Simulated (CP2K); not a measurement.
# CH3ClOSi (SMILES ClC1O[SiH2]1): IPEA1-xTB

Aim: the energy difference between two shapes of CH3ClOSi at IPEA1-xTB, from 2 runs. 

The results are computed with CP2K 2026.2.

2 further runs of the same task are left out: 2 that didn't finish.

**1. The molecule**

The species is CH3ClOSi (7 atoms), meant as a singlet with charge 0. As SMILES, `ClC1O[SiH2]1`. The coordinates come from a GFN2-xTB relaxation.

Bond lengths: Cl1–C2 1.749 Å, C2–O3 1.437 Å, C2–Si4 1.857 Å, O3–Si4 1.651 Å, C2–H5 1.082 Å, Si4–H6 1.443 Å, Si4–H7 1.445 Å. Some angles: Cl1–C2–O3 113.2°, Cl1–C2–Si4 121.1°, O3–C2–Si4 58.5°, C2–O3–Si4 73.5°, C2–Si4–O3 47.9°, Cl1–C2–H5 110.5°, O3–C2–H5 112.2°, Si4–C2–H5 126.9°, C2–Si4–H6 115.9°, C2–Si4–H7 116.9°.

**2. Energy and forces at IPEA1-xTB**

gas.inp reads:

```
&GLOBAL
 PROJECT_NAME gas
 RUN_TYPE ENERGY_FORCE
 PRINT_LEVEL MEDIUM
&END GLOBAL

&FORCE_EVAL
 METHOD Quickstep
 &DFT
  CHARGE 0
  MULTIPLICITY 1
  # Quickstep
  &QS
   METHOD XTB
   EPS_DEFAULT 1.0E-10
   &XTB
    GFN_TYPE TBLITE
    &TBLITE
     METHOD IPEA1
    &END TBLITE
    CHECK_ATOMIC_CHARGES F
   &END XTB
  &END QS
  &POISSON
   PERIODIC NONE
   POISSON_SOLVER ANALYTIC
  &END POISSON
  &SCF
   SCF_GUESS ATOMIC
   EPS_SCF 1.0E-07
   MAX_SCF 150
   ADDED_MOS 4
   &DIAGONALIZATION
    ALGORITHM STANDARD
   &END DIAGONALIZATION
   &MIXING
    METHOD DIRECT_P_MIXING
    ALPHA 0.4
   &END MIXING
   &SMEAR ON
    METHOD FERMI_DIRAC
    ELECTRONIC_TEMPERATURE [K] 300
   &END SMEAR
  &END SCF
  &PRINT
   &MOMENTS
    PERIODIC F
    REFERENCE COM
    MAX_MOMENT 1
   &END MOMENTS
   &MO ON
    ENERGIES T
    OCCUPATION_NUMBERS T
    NDIGITS 6
    &EACH
     QS_SCF 0
    &END EACH
    ADD_LAST NUMERIC
   &END MO
   &HIRSHFELD OFF
   &END HIRSHFELD
  &END PRINT
 &END DFT
 &SUBSYS
  &CELL
   ABC [angstrom] 15.1 15.5 14.3
   PERIODIC NONE
  &END CELL
  &COORD
   Cl    -0.706140    -1.677520     1.357760
   C      0.376010    -0.644690     0.450700
   O      0.114650    -0.652470    -0.962660
   Si    -0.252790     0.865420    -0.427600
   H      1.406320    -0.883270     0.677170
   H     -1.664590     1.133180    -0.291610
   H      0.726530     1.859350    -0.803760
  &END COORD
  &TOPOLOGY
   &CENTER_COORDINATES
   &END CENTER_COORDINATES
  &END TOPOLOGY
 &END SUBSYS
 &PRINT
  &FORCES ON
  &END FORCES
 &END PRINT
&END FORCE_EVAL
```

Command:

```
$ OMP_NUM_THREADS=1 cp2k.psmp -i gas.inp > gas.out 2>&1
```

Standard output:

```text
CP2K| version string:                                       CP2K version 2026.2
[...]
 GLOBAL| Method name                                                        CP2K
[...]
 GLOBAL| Run type                                                   ENERGY_FORCE
[...]
                             - Atoms:                                          7
[...]
                             - Spherical basis functions:                     34
[...]
 Number of electrons:                                                         24
[...]
  *** SCF run converged in    19 steps ***
[...]
  Fermi energy:                                                -0.27646229475851
[...]
 TB_DIPOLE| Moment [Debye]          0.64403771       2.37906966       0.15653100
 TB_DIPOLE| Derivative [a.u.]       0.00000000       0.00000000       0.00000000
[...]
 ENERGY| Total FORCE_EVAL ( QS ) energy [hartree]            -15.106993640981765
 FORCES| Atomic forces [hartree/bohr]
 FORCES|   Atom     x               y               z               |f|
 FORCES|      1  6.97195011E-03  3.58054192E-03 -1.01450163E-02   1.28198957E-02
 FORCES|      2 -3.33034947E-04  1.82288007E-02  2.14757734E-02   2.81710655E-02
 FORCES|      3 -9.37172443E-03  5.14473115E-03 -1.44186994E-02   1.79498293E-02
 FORCES|      4  4.52992068E-03 -1.35199303E-02  4.31295670E-03   1.48966537E-02
 FORCES|      5 -1.51656135E-03 -8.33476253E-03  1.44896010E-03   8.59463264E-03
 FORCES|      6  1.20901417E-02  9.68011570E-04 -3.84794884E-03   1.27245936E-02
 FORCES|      7 -1.23706918E-02 -6.06739250E-03  1.17397436E-03   1.38284302E-02
 FORCES| Sum    -1.57859836E-16  1.16226473E-16 -2.74519990E-16
 FORCES| Total atomic force                                       3.37327061E-16
[...]
```

It took 1.2 s on 1 thread of AMD EPYC 7R43 (Zen 3), shared host; peak memory 0.19 GiB.

**3. The distorted shape**

qs.inp reads:

```
&GLOBAL
  PROJECT qs
  RUN_TYPE ENERGY_FORCE
  PRINT_LEVEL MEDIUM
&END GLOBAL
&FORCE_EVAL
  METHOD QUICKSTEP
  &DFT
    &QS
      METHOD XTB
      EPS_DEFAULT 1.0E-10
      &XTB
        GFN_TYPE TBLITE
        &TBLITE
          METHOD IPEA1
        &END TBLITE
        CHECK_ATOMIC_CHARGES F
      &END XTB
    &END QS
    &POISSON
      PERIODIC NONE
      POISSON_SOLVER ANALYTIC
    &END POISSON
    &SCF
      SCF_GUESS ATOMIC
      EPS_SCF 1.0E-07
      MAX_SCF 150
      ADDED_MOS 4
      &DIAGONALIZATION
        ALGORITHM STANDARD
      &END DIAGONALIZATION
      &MIXING
        METHOD DIRECT_P_MIXING
        ALPHA 0.4
      &END MIXING
      &SMEAR ON
        METHOD FERMI_DIRAC
        ELECTRONIC_TEMPERATURE [K] 300
      &END SMEAR
    &END SCF
    &PRINT
      &MOMENTS
        PERIODIC F
        REFERENCE COM
        MAX_MOMENT 1
      &END MOMENTS
      &MO ON
        ENERGIES T
        OCCUPATION_NUMBERS T
        NDIGITS 6
        &EACH
          QS_SCF 0
        &END EACH
        ADD_LAST NUMERIC
      &END MO
      &HIRSHFELD OFF
      &END HIRSHFELD
    &END PRINT
  &END DFT
  &SUBSYS
    &CELL
      ABC 15.1 15.5 14.3
      PERIODIC NONE
    &END CELL
    &COORD
      Cl    -0.706140    -1.677520     1.357760
      C      0.349872    -0.645468     0.309355
      O      0.114650    -0.652470    -0.962660
      Si    -0.252790     0.865420    -0.427600
      H      1.406320    -0.883270     0.677170
      H     -1.664590     1.133180    -0.291610
      H      0.726530     1.859350    -0.803760
    &END COORD
    &TOPOLOGY
      &CENTER_COORDINATES
      &END CENTER_COORDINATES
    &END TOPOLOGY
  &END SUBSYS
  &PRINT
    &FORCES ON
    &END FORCES
  &END PRINT
&END FORCE_EVAL
```

Command:

```
$ OMP_NUM_THREADS=1 cp2k.psmp -i qs.inp > qs.out 2>&1
```

Standard output:

```text
CP2K| version string:                                       CP2K version 2026.2
[...]
 GLOBAL| Method name                                                        CP2K
[...]
 GLOBAL| Run type                                                   ENERGY_FORCE
[...]
                             - Atoms:                                          7
[...]
                             - Spherical basis functions:                     34
[...]
 Number of electrons:                                                         24
[...]
  *** SCF run converged in    18 steps ***
[...]
  Fermi energy:                                                -0.28269345714161
[...]
 TB_DIPOLE| Moment [Debye]          0.77719941       2.61686678      -0.26070421
 TB_DIPOLE| Derivative [a.u.]       0.00000000       0.00000000       0.00000000
[...]
 ENERGY| Total FORCE_EVAL ( QS ) energy [hartree]            -15.083278347789609
 FORCES| Atomic forces [hartree/bohr]
 FORCES|   Atom     x               y               z               |f|
 FORCES|      1  4.36921580E-03  5.95508589E-03 -1.60937581E-02   1.77076860E-02
 FORCES|      2  6.55980660E-02 -1.64725180E-02  1.57000086E-01   1.70948756E-01
 FORCES|      3 -2.42430257E-02 -8.38375482E-03 -1.13786060E-01   1.16641670E-01
 FORCES|      4 -1.07664656E-02  2.54468722E-02 -2.47953305E-03   2.77418126E-02
 FORCES|      5 -3.39967479E-02 -2.30202430E-04 -1.79102293E-02   3.84266597E-02
 FORCES|      6  1.10353042E-02  2.79469627E-04 -5.75938749E-03   1.24509673E-02
 FORCES|      7 -1.19963468E-02 -6.59495241E-03 -9.71117555E-04   1.37240229E-02
 FORCES| Sum     9.71445147E-17 -5.81132364E-17 -1.89735380E-17
 FORCES| Total atomic force                                       1.14778918E-16
[...]
```

Wall time 1.2 s (1 thread of AMD EPYC 7R43 (Zen 3), shared host); peak memory 0.19 GiB.

**4. What came out**

At IPEA1-xTB:

```
                                                  quantity         value
                                 first shape: total energy  -15.10699 Eh
    first shape: dipole moment (from atomic charges alone)        2.47 D
                                  first shape: HOMO energy     -11.25 eV
                                  first shape: LUMO energy      -6.63 eV
                                first shape: HOMO–LUMO gap       4.62 eV
                     first shape: largest force on an atom    1.449 eV/Å
                             distorted shape: total energy  -15.08328 Eh
distorted shape: dipole moment (from atomic charges alone)        2.74 D
                              distorted shape: HOMO energy     -11.09 eV
                              distorted shape: LUMO energy      -6.80 eV
                            distorted shape: HOMO–LUMO gap       4.29 eV
                 distorted shape: largest force on an atom    8.791 eV/Å
                    energy change with the atoms displaced      0.645 eV
```

With the atoms displaced the energy rises by 0.65 eV (14.9 kcal/mol). The first shape isn't relaxed at this level, so the change isn't measured from a minimum. The largest force (first shape) is 1.45 eV/Å: the shape isn't a stationary point for this species at this level. The dipole (first shape) comes from point charges on the atoms alone, without atomic dipoles, so it is partial. The dipole (distorted shape) comes from point charges on the atoms alone, without atomic dipoles, so it is partial.
